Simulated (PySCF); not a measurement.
# C3H3F2GeN: core binding energies at several levels of theory, part 3 of 4

PySCF 2.14.0. Atoms count from 0. The steps go on from the part before.

## 7. X-ray photoelectron lines: HF, X2C

Job settings and geometry (Å):

```
{"job": {"kind": "xps", "xc": "HF"}, "charge": 0, "multiplicity": 1}
N      3.601161    -0.475462     0.071797
C      2.475843    -0.270145     0.253415
C      1.076253    -0.025136     0.461615
F      0.804477     0.443909     1.675346
C      0.130315    -0.235724    -0.457041
Ge    -1.748997     0.123791    -0.150714
F     -2.057462     1.693016    -0.845422
H      0.462101    -0.619438    -1.425303
H     -2.603607    -0.872729    -0.941586
H     -2.089401     0.216981     1.337048
```

Level: delta-SCF UKS HF, pcX-2 on the ionised atom, pcseg-1 elsewhere, spin-free X2C.

The program printed:

```text
ground state, core basis on atom 0 (N), 157 functions
  cycle   1  E = -2460.93942807  |g| = 8.85e-01
  cycle   2  E = -2461.03952031  |g| = 7.21e-01
  cycle   3  E = -2461.14086376  |g| = 1.07e-01
  cycle   4  E = -2461.14410028  |g| = 4.99e-02
  cycle   5  E = -2461.14473082  |g| = 1.13e-02
  cycle   6  E = -2461.14478073  |g| = 4.10e-03
  cycle   7  E = -2461.14478953  |g| = 1.32e-03
  cycle   8  E = -2461.14479078  |g| = 6.39e-04
  cycle   9  E = -2461.14479110  |g| = 2.59e-04
  E(ground) = -2461.14479110 Eh
hole in N 1s of atom 0
  cycle   1  E = -2445.52043808  |g| = 1.82e+00
  cycle   2  E = -2445.77360728  |g| = 1.25e+00
  cycle   3  E = -2446.20978482  |g| = 2.14e-01
  cycle   4  E = -2446.22799463  |g| = 5.92e-02
  cycle   5  E = -2446.23048534  |g| = 3.00e-02
  cycle   6  E = -2446.23218741  |g| = 2.36e-02
  cycle   7  E = -2446.23412603  |g| = 1.89e-02
  cycle   8  E = -2446.23664941  |g| = 1.25e-02
  cycle   9  E = -2446.23770761  |g| = 6.98e-03
  cycle  10  E = -2446.23790722  |g| = 6.17e-03
  cycle  11  E = -2446.23810479  |g| = 5.59e-03
  cycle  12  E = -2446.23846862  |g| = 4.72e-03
  cycle  13  E = -2446.23889141  |g| = 2.92e-03
  cycle  14  E = -2446.23896568  |g| = 1.82e-03
  cycle  15  E = -2446.23899494  |g| = 1.36e-03
  cycle  16  E = -2446.23899835  |g| = 9.06e-04
  cycle  17  E = -2446.23900479  |g| = 4.47e-04
  E(ion) = -2446.23900479 Eh   <S^2> = 1.1723   hole on atom = 1.000   binding energy = 405.607 eV
ground state, core basis on atom 1 (C), 157 functions
  cycle   1  E = -2461.13843651  |g| = 3.53e-02
  cycle   2  E = -2461.13855368  |g| = 2.11e-02
  cycle   3  E = -2461.13863849  |g| = 7.01e-03
  cycle   4  E = -2461.13864910  |g| = 4.64e-04
  E(ground) = -2461.13864910 Eh
hole in C 1s of atom 1
  cycle   1  E = -2449.82247089  |g| = 1.49e+00
  cycle   2  E = -2450.02904196  |g| = 9.74e-01
  cycle   3  E = -2450.31873374  |g| = 2.98e-01
  cycle   4  E = -2450.35278381  |g| = 6.52e-02
  cycle   5  E = -2450.35584103  |g| = 3.07e-02
  cycle   6  E = -2450.35787465  |g| = 2.90e-02
  cycle   7  E = -2450.36048209  |g| = 2.87e-02
  cycle   8  E = -2450.36147770  |g| = 2.87e-02
  cycle   9  E = -2450.36036587  |g| = 2.85e-02
  cycle  10  E = -2450.35374546  |g| = 2.55e-02
[... 30 cycles left out ...]
  cycle  41  E = -2450.30994836  |g| = 1.04e-01
  cycle  42  E = -2450.34830297  |g| = 1.96e-02
  cycle  43  E = -2450.35467999  |g| = 1.54e-02
  cycle  44  E = -2450.35614157  |g| = 1.61e-02
  cycle  45  E = -2450.34497497  |g| = 2.86e-02
  cycle  46  E = -2450.33215963  |g| = 6.03e-02
  cycle  47  E = -2450.33238098  |g| = 6.00e-02
  cycle  48  E = -2450.33654608  |g| = 5.00e-02
  cycle  49  E = -2450.33527463  |g| = 5.32e-02
  cycle  50  E = -2450.34070332  |g| = 3.97e-02
hole again with damping 0.5
  cycle   1  E = -2449.82247089  |g| = 1.49e+00
  cycle   2  E = -2450.02904196  |g| = 9.74e-01
  cycle   3  E = -2450.34782768  |g| = 1.07e-01
  cycle   4  E = -2450.35263778  |g| = 5.07e-02
  cycle   5  E = -2450.35411675  |g| = 3.73e-02
  cycle   6  E = -2450.35628762  |g| = 3.01e-02
  cycle   7  E = -2450.35848421  |g| = 2.89e-02
  cycle   8  E = -2450.36150019  |g| = 2.87e-02
  cycle   9  E = -2450.36198863  |g| = 2.87e-02
  cycle  10  E = -2450.36000498  |g| = 2.83e-02
[... 60 cycles left out ...]
  cycle  71  E = -2450.35391910  |g| = 1.48e-02
  cycle  72  E = -2450.34979305  |g| = 1.58e-02
  cycle  73  E = -2450.35454898  |g| = 1.80e-02
  cycle  74  E = -2450.35636316  |g| = 2.05e-02
  cycle  75  E = -2450.35495980  |g| = 2.94e-02
  cycle  76  E = -2450.35596888  |g| = 2.89e-02
  cycle  77  E = -2450.35021529  |g| = 2.66e-02
  cycle  78  E = -2450.35556158  |g| = 1.94e-02
  cycle  79  E = -2450.35948985  |g| = 3.16e-02
  cycle  80  E = -2450.35895326  |g| = 2.39e-02
hole again, all orbitals by overlap
  cycle   1  E = -2449.82247089  |g| = 1.49e+00
  cycle   2  E = -2450.02904196  |g| = 9.74e-01
  cycle   3  E = -2450.34782768  |g| = 1.07e-01
  cycle   4  E = -2450.35263778  |g| = 5.07e-02
  cycle   5  E = -2450.35411675  |g| = 3.73e-02
  cycle   6  E = -2450.35628762  |g| = 3.01e-02
  cycle   7  E = -2450.35848421  |g| = 2.89e-02
  cycle   8  E = -2450.36150019  |g| = 2.87e-02
  cycle   9  E = -2450.36198863  |g| = 2.87e-02
  cycle  10  E = -2450.36000498  |g| = 2.83e-02
[... 60 cycles left out ...]
  cycle  71  E = -2450.35391910  |g| = 1.48e-02
  cycle  72  E = -2450.34979305  |g| = 1.58e-02
  cycle  73  E = -2450.35454898  |g| = 1.80e-02
  cycle  74  E = -2450.35636316  |g| = 2.05e-02
  cycle  75  E = -2450.35495980  |g| = 2.94e-02
  cycle  76  E = -2450.35596888  |g| = 2.89e-02
  cycle  77  E = -2450.35021529  |g| = 2.66e-02
  cycle  78  E = -2450.35556158  |g| = 1.94e-02
  cycle  79  E = -2450.35948985  |g| = 3.16e-02
  cycle  80  E = -2450.35895326  |g| = 2.39e-02
  E(ion) = -2450.35895326 Eh   <S^2> = 1.1939   hole on atom = 1.000   binding energy = 293.330 eV
ground state, core basis on atom 2 (C), 157 functions
  cycle   1  E = -2461.14084386  |g| = 3.75e-02
  cycle   2  E = -2461.14106444  |g| = 9.66e-03
  cycle   3  E = -2461.14108460  |g| = 5.25e-03
  cycle   4  E = -2461.14109069  |g| = 1.46e-03
  cycle   5  E = -2461.14109131  |g| = 5.41e-04
  cycle   6  E = -2461.14109146  |g| = 1.53e-04
  E(ground) = -2461.14109146 Eh
hole in C 1s of atom 2
  cycle   1  E = -2449.72546714  |g| = 1.50e+00
  cycle   2  E = -2449.97690905  |g| = 9.72e-01
  cycle   3  E = -2450.27784575  |g| = 2.05e-01
  cycle   4  E = -2450.29461476  |g| = 8.45e-02
  cycle   5  E = -2450.29848061  |g| = 3.08e-02
  cycle   6  E = -2450.29989603  |g| = 2.04e-02
  cycle   7  E = -2450.30120726  |g| = 1.55e-02
  cycle   8  E = -2450.30227501  |g| = 1.30e-02
  cycle   9  E = -2450.30347641  |g| = 1.07e-02
  cycle  10  E = -2450.30442379  |g| = 8.41e-03
  cycle  11  E = -2450.30493628  |g| = 7.67e-03
  cycle  12  E = -2450.30533337  |g| = 7.05e-03
  cycle  13  E = -2450.30592106  |g| = 6.11e-03
  cycle  14  E = -2450.30648248  |g| = 4.70e-03
  cycle  15  E = -2450.30675485  |g| = 3.33e-03
  cycle  16  E = -2450.30683303  |g| = 2.19e-03
  cycle  17  E = -2450.30687249  |g| = 1.48e-03
  cycle  18  E = -2450.30688719  |g| = 8.65e-04
  cycle  19  E = -2450.30689018  |g| = 4.64e-04
  E(ion) = -2450.30689018 Eh   <S^2> = 1.2482   hole on atom = 1.000   binding energy = 294.814 eV
ground state, core basis on atom 3 (F), 157 functions
  cycle   1  E = -2461.18648953  |g| = 4.17e-02
  cycle   2  E = -2461.18662932  |g| = 1.09e-02
  cycle   3  E = -2461.18664688  |g| = 5.98e-03
  cycle   4  E = -2461.18665256  |g| = 1.04e-03
  cycle   5  E = -2461.18665300  |g| = 6.85e-04
  cycle   6  E = -2461.18665313  |g| = 1.35e-04
  E(ground) = -2461.18665313 Eh
hole in F 1s of atom 3
  cycle   1  E = -2434.79931204  |g| = 2.56e+00
  cycle   2  E = -2435.46138421  |g| = 1.18e+00
  cycle   3  E = -2435.69665604  |g| = 1.01e-01
  cycle   4  E = -2435.69961642  |g| = 5.20e-02
  cycle   5  E = -2435.70078280  |g| = 1.61e-02
  cycle   6  E = -2435.70103680  |g| = 7.07e-03
  cycle   7  E = -2435.70109701  |g| = 3.16e-03
  cycle   8  E = -2435.70111283  |g| = 1.46e-03
  cycle   9  E = -2435.70112018  |g| = 1.13e-03
  cycle  10  E = -2435.70112605  |g| = 9.96e-04
  cycle  11  E = -2435.70113114  |g| = 9.49e-04
  cycle  12  E = -2435.70113560  |g| = 9.33e-04
  cycle  13  E = -2435.70114090  |g| = 9.29e-04
  cycle  14  E = -2435.70114337  |g| = 9.31e-04
  cycle  15  E = -2435.70114050  |g| = 9.25e-04
  cycle  16  E = -2435.70113565  |g| = 8.95e-04
  cycle  17  E = -2435.70112577  |g| = 7.87e-04
  cycle  18  E = -2435.70111647  |g| = 5.76e-04
  cycle  19  E = -2435.70110896  |g| = 3.12e-04
  E(ion) = -2435.70110896 Eh   <S^2> = 0.7647   hole on atom = 1.000   binding energy = 693.497 eV
ground state, core basis on atom 4 (C), 157 functions
  cycle   1  E = -2461.13546886  |g| = 6.27e-02
  cycle   2  E = -2461.13588795  |g| = 3.69e-02
  cycle   3  E = -2461.13609884  |g| = 3.83e-03
  cycle   4  E = -2461.13610292  |g| = 1.36e-03
  cycle   5  E = -2461.13610341  |g| = 5.51e-04
  cycle   6  E = -2461.13610353  |g| = 1.29e-04
  E(ground) = -2461.13610353 Eh
hole in C 1s of atom 4
  cycle   1  E = -2449.83802647  |g| = 1.50e+00
  cycle   2  E = -2450.11812543  |g| = 9.36e-01
  cycle   3  E = -2450.41638142  |g| = 1.38e-01
  cycle   4  E = -2450.42550871  |g| = 4.54e-02
  cycle   5  E = -2450.42689197  |g| = 2.49e-02
  cycle   6  E = -2450.42792004  |g| = 1.79e-02
  cycle   7  E = -2450.42886421  |g| = 1.31e-02
  cycle   8  E = -2450.42959413  |g| = 1.09e-02
  cycle   9  E = -2450.43035859  |g| = 8.79e-03
  cycle  10  E = -2450.43099250  |g| = 6.79e-03
  cycle  11  E = -2450.43132452  |g| = 6.16e-03
  cycle  12  E = -2450.43154695  |g| = 5.86e-03
  cycle  13  E = -2450.43184334  |g| = 5.50e-03
  cycle  14  E = -2450.43229759  |g| = 4.73e-03
  cycle  15  E = -2450.43272462  |g| = 3.37e-03
  cycle  16  E = -2450.43279256  |g| = 2.81e-03
  cycle  17  E = -2450.43290765  |g| = 1.99e-03
  cycle  18  E = -2450.43293869  |g| = 1.22e-03
  cycle  19  E = -2450.43294870  |g| = 7.59e-04
  cycle  20  E = -2450.43295241  |g| = 4.20e-04
  E(ion) = -2450.43295241 Eh   <S^2> = 1.1548   hole on atom = 1.000   binding energy = 291.248 eV
ground state, core basis on atom 6 (F), 157 functions
  cycle   1  E = -2461.18509010  |g| = 4.37e-02
  cycle   2  E = -2461.18525647  |g| = 1.21e-02
  cycle   3  E = -2461.18527971  |g| = 5.91e-03
  cycle   4  E = -2461.18528568  |g| = 7.29e-04
  cycle   5  E = -2461.18528590  |g| = 2.64e-04
  E(ground) = -2461.18528590 Eh
hole in F 1s of atom 6
  cycle   1  E = -2434.89607025  |g| = 2.56e+00
  cycle   2  E = -2435.57613609  |g| = 1.18e+00
  cycle   3  E = -2435.80243546  |g| = 7.61e-02
  cycle   4  E = -2435.80414135  |g| = 1.79e-02
  cycle   5  E = -2435.80442084  |g| = 7.44e-03
  cycle   6  E = -2435.80447270  |g| = 2.68e-03
  cycle   7  E = -2435.80447999  |g| = 1.10e-03
  cycle   8  E = -2435.80448196  |g| = 6.25e-04
  cycle   9  E = -2435.80448297  |g| = 4.65e-04
  E(ion) = -2435.80448297 Eh   <S^2> = 0.7612   hole on atom = 1.000   binding energy = 690.647 eV
```

It took 2.5 min on 1 thread of Arm Neoverse V1, shared host; peak memory 0.58 GiB.

Diagnosis: The run did not converge. Numbers from the part that failed are no properties of the molecule.

## 8. Core holes by ΔSCF: SCAN, X2C

The job, as its differences from that of step 7:

```diff
@@ -1,2 +1,2 @@
-{"job": {"kind": "xps", "xc": "HF"}, "charge": 0, "multiplicity": 1}
+{"job": {"kind": "xps", "basis": "pcX-1"}, "charge": 0, "multiplicity": 1}
 N      3.601161    -0.475462     0.071797
```

Method: delta-SCF UKS SCAN, pcX-1 on the ionised atom, pcseg-1 elsewhere, spin-free X2C.

The program printed:

```text
ground state, core basis on atom 0 (N), 136 functions
  cycle   1  E = -2464.41793246  |g| = 7.75e-01
  cycle   2  E = -2463.86146470  |g| = 1.85e+00
  cycle   3  E = -2464.51507747  |g| = 2.96e-01
  cycle   4  E = -2464.53033146  |g| = 1.46e-01
  cycle   5  E = -2464.53463946  |g| = 6.07e-02
  cycle   6  E = -2464.53536718  |g| = 1.41e-02
  cycle   7  E = -2464.53539877  |g| = 4.68e-03
  cycle   8  E = -2464.53540319  |g| = 1.79e-03
  cycle   9  E = -2464.53540085  |g| = 9.43e-04
  cycle  10  E = -2464.53540220  |g| = 2.32e-04
  E(ground) = -2464.66478231 Eh
hole in N 1s of atom 0
  cycle   1  E = -2448.91260323  |g| = 1.84e+00
  cycle   2  E = -2444.55171758  |g| = 2.97e+00
  cycle   3  E = -2448.82946371  |g| = 1.24e+00
  cycle   4  E = -2449.34393674  |g| = 8.16e-01
  cycle   5  E = -2449.56888370  |g| = 3.40e-01
  cycle   6  E = -2449.60801978  |g| = 1.23e-01
  cycle   7  E = -2449.61647649  |g| = 6.41e-02
  cycle   8  E = -2449.61857665  |g| = 2.16e-02
  cycle   9  E = -2449.61891193  |g| = 1.42e-02
  cycle  10  E = -2449.61902480  |g| = 6.15e-03
  cycle  11  E = -2449.61910253  |g| = 4.41e-03
  cycle  12  E = -2449.61913167  |g| = 2.52e-03
  cycle  13  E = -2449.61914055  |g| = 1.34e-03
  cycle  14  E = -2449.61914666  |g| = 8.74e-04
  cycle  15  E = -2449.61914379  |g| = 4.75e-04
  E(ion) = -2449.74962347 Eh   <S^2> = 0.8277   hole on atom = 1.000   binding energy = 405.862 eV
ground state, core basis on atom 1 (C), 136 functions
  cycle   1  E = -2464.53187979  |g| = 7.42e-02
  cycle   2  E = -2464.52146359  |g| = 2.24e-01
  cycle   3  E = -2464.53298354  |g| = 1.37e-02
  cycle   4  E = -2464.53302729  |g| = 5.18e-03
  cycle   5  E = -2464.53303554  |g| = 2.28e-03
  cycle   6  E = -2464.53303692  |g| = 6.28e-04
  cycle   7  E = -2464.53303438  |g| = 2.33e-04
  E(ground) = -2464.66583010 Eh
hole in C 1s of atom 1
  cycle   1  E = -2453.21651014  |g| = 1.50e+00
  cycle   2  E = -2445.33960986  |g| = 3.35e+00
  cycle   3  E = -2452.51047730  |g| = 1.53e+00
  cycle   4  E = -2453.58545547  |g| = 6.47e-01
  cycle   5  E = -2453.59717186  |g| = 5.92e-01
  cycle   6  E = -2453.69693680  |g| = 3.07e-01
  cycle   7  E = -2453.76102774  |g| = 5.48e-02
  cycle   8  E = -2453.76182096  |g| = 4.10e-02
  cycle   9  E = -2453.76281519  |g| = 1.59e-02
  cycle  10  E = -2453.76299691  |g| = 6.83e-03
  cycle  11  E = -2453.76310873  |g| = 5.28e-03
  cycle  12  E = -2453.76320492  |g| = 4.42e-03
  cycle  13  E = -2453.76327659  |g| = 2.75e-03
  cycle  14  E = -2453.76330982  |g| = 1.94e-03
  cycle  15  E = -2453.76333358  |g| = 1.20e-03
  cycle  16  E = -2453.76334164  |g| = 6.60e-04
  cycle  17  E = -2453.76334405  |g| = 4.15e-04
  E(ion) = -2453.89501311 Eh   <S^2> = 0.8461   hole on atom = 1.000   binding energy = 293.089 eV
ground state, core basis on atom 2 (C), 136 functions
  cycle   1  E = -2464.53327047  |g| = 4.73e-02
  cycle   2  E = -2464.53136827  |g| = 1.02e-01
  cycle   3  E = -2464.53353151  |g| = 2.83e-02
  cycle   4  E = -2464.53372236  |g| = 6.38e-03
  cycle   5  E = -2464.53372826  |g| = 3.00e-03
  cycle   6  E = -2464.53372912  |g| = 7.93e-04
  cycle   7  E = -2464.53373233  |g| = 2.72e-04
  E(ground) = -2464.66503959 Eh
hole in C 1s of atom 2
  cycle   1  E = -2453.12390990  |g| = 1.51e+00
  cycle   2  E = -2445.23184245  |g| = 3.86e+00
  cycle   3  E = -2453.05878023  |g| = 1.27e+00
  cycle   4  E = -2453.56816542  |g| = 5.22e-01
  cycle   5  E = -2453.55463535  |g| = 5.42e-01
  cycle   6  E = -2453.68837993  |g| = 1.13e-01
  cycle   7  E = -2453.69335270  |g| = 4.65e-02
  cycle   8  E = -2453.69424613  |g| = 2.31e-02
  cycle   9  E = -2453.69456003  |g| = 1.15e-02
  cycle  10  E = -2453.69465828  |g| = 6.22e-03
  cycle  11  E = -2453.69472464  |g| = 3.97e-03
  cycle  12  E = -2453.69478827  |g| = 2.36e-03
  cycle  13  E = -2453.69481040  |g| = 1.32e-03
  cycle  14  E = -2453.69481298  |g| = 5.82e-04
  cycle  15  E = -2453.69481686  |g| = 2.10e-04
  E(ion) = -2453.82648177 Eh   <S^2> = 0.8256   hole on atom = 1.000   binding energy = 294.932 eV
ground state, core basis on atom 3 (F), 136 functions
  cycle   1  E = -2464.53122439  |g| = 4.09e-02
  cycle   2  E = -2464.53067641  |g| = 5.54e-02
  cycle   3  E = -2464.53131163  |g| = 2.24e-02
  cycle   4  E = -2464.53138012  |g| = 1.56e-02
  cycle   5  E = -2464.53143078  |g| = 3.55e-03
  cycle   6  E = -2464.53143482  |g| = 1.08e-03
  cycle   7  E = -2464.53143278  |g| = 2.75e-04
  E(ground) = -2464.66429972 Eh
hole in F 1s of atom 3
  cycle   1  E = -2438.11838454  |g| = 2.57e+00
  cycle   2  E = -2436.65103610  |g| = 2.64e+00
  cycle   3  E = -2438.00683429  |g| = 1.36e+00
  cycle   4  E = -2438.78163557  |g| = 7.03e-01
  cycle   5  E = -2438.86242175  |g| = 5.56e-01
  cycle   6  E = -2439.00110722  |g| = 1.06e-01
  cycle   7  E = -2439.00473153  |g| = 6.11e-02
  cycle   8  E = -2439.00685423  |g| = 1.85e-02
  cycle   9  E = -2439.00698023  |g| = 6.57e-03
  cycle  10  E = -2439.00700439  |g| = 1.51e-03
  cycle  11  E = -2439.00700794  |g| = 1.07e-03
  cycle  12  E = -2439.00701175  |g| = 8.90e-04
  cycle  13  E = -2439.00701913  |g| = 6.70e-04
  cycle  14  E = -2439.00702307  |g| = 4.30e-04
  E(ion) = -2439.14641039 Eh   <S^2> = 0.7589   hole on atom = 1.000   binding energy = 694.377 eV
ground state, core basis on atom 4 (C), 136 functions
  cycle   1  E = -2464.53352623  |g| = 4.08e-02
  cycle   2  E = -2464.53231028  |g| = 7.67e-02
  cycle   3  E = -2464.53380830  |g| = 1.60e-02
  cycle   4  E = -2464.53386687  |g| = 7.30e-03
  cycle   5  E = -2464.53387104  |g| = 4.34e-03
  cycle   6  E = -2464.53387692  |g| = 1.13e-03
  cycle   7  E = -2464.53387488  |g| = 1.74e-04
  E(ground) = -2464.66554455 Eh
hole in C 1s of atom 4
  cycle   1  E = -2453.23436366  |g| = 1.51e+00
  cycle   2  E = -2451.90677935  |g| = 2.12e+00
  cycle   3  E = -2453.52790733  |g| = 7.89e-01
  cycle   4  E = -2453.60333706  |g| = 6.77e-01
  cycle   5  E = -2453.79921180  |g| = 2.38e-01
  cycle   6  E = -2453.82190792  |g| = 9.06e-02
  cycle   7  E = -2453.82475224  |g| = 2.07e-02
  cycle   8  E = -2453.82500072  |g| = 7.32e-03
  cycle   9  E = -2453.82504084  |g| = 5.05e-03
  cycle  10  E = -2453.82506629  |g| = 2.64e-03
  cycle  11  E = -2453.82507874  |g| = 2.16e-03
  cycle  12  E = -2453.82508182  |g| = 9.08e-04
  cycle  13  E = -2453.82508407  |g| = 2.83e-04
  E(ion) = -2453.95662796 Eh   <S^2> = 0.7958   hole on atom = 1.000   binding energy = 291.404 eV
ground state, core basis on atom 6 (F), 136 functions
  cycle   1  E = -2464.53075738  |g| = 5.25e-02
  cycle   2  E = -2464.52911598  |g| = 8.67e-02
  cycle   3  E = -2464.53093402  |g| = 2.60e-02
  cycle   4  E = -2464.53107580  |g| = 1.49e-02
  cycle   5  E = -2464.53111425  |g| = 4.84e-03
  cycle   6  E = -2464.53111849  |g| = 1.02e-03
  cycle   7  E = -2464.53111937  |g| = 2.71e-04
  E(ground) = -2464.66483399 Eh
hole in F 1s of atom 6
  cycle   1  E = -2438.21161422  |g| = 2.58e+00
  cycle   2  E = -2437.90845381  |g| = 2.18e+00
  cycle   3  E = -2438.96717449  |g| = 5.02e-01
  cycle   4  E = -2438.94635973  |g| = 5.20e-01
  cycle   5  E = -2439.07727682  |g| = 2.43e-01
  cycle   6  E = -2439.10412581  |g| = 6.82e-02
  cycle   7  E = -2439.10607670  |g| = 3.82e-02
  cycle   8  E = -2439.10686373  |g| = 7.50e-03
  cycle   9  E = -2439.10687911  |g| = 4.00e-03
  cycle  10  E = -2439.10688476  |g| = 1.13e-03
  cycle  11  E = -2439.10688418  |g| = 4.00e-04
  E(ion) = -2439.24733030 Eh   <S^2> = 0.7565   hole on atom = 1.000   binding energy = 691.646 eV
```

It took 39 s on 1 thread of Arm Neoverse V1, shared host; peak memory 0.53 GiB.

Binding energies by hole, beside the orbital energy of the ground state; the difference holds orbital relaxation and, for a density functional, its self-interaction error:

| hole | stands for | environment | ΔSCF (eV) | −ε (eV) | ⟨S²⟩ |
| --- | --- | --- | --- | --- | --- |
| N1s on N0 | N0 | nitrile nitrogen | 405.86 | 386.9 | 0.828 |
| C1s on C1 | C1 | nitrile carbon | 293.09 | 275.5 | 0.846 |
| C1s on C2 | C2 | fully substituted alkene carbon bonded to F | 294.93 | 278.1 | 0.826 |
| F1s on F3 | F3 | vinylic fluorine | 694.38 | 668.2 | 0.759 |
| C1s on C4 | C4 | alkene CH | 291.40 | 275.1 | 0.796 |
| F1s on F6 | F6 | fluorine bonded to Ge | 691.65 | 665.7 | 0.757 |

[end of part 3 of 4]
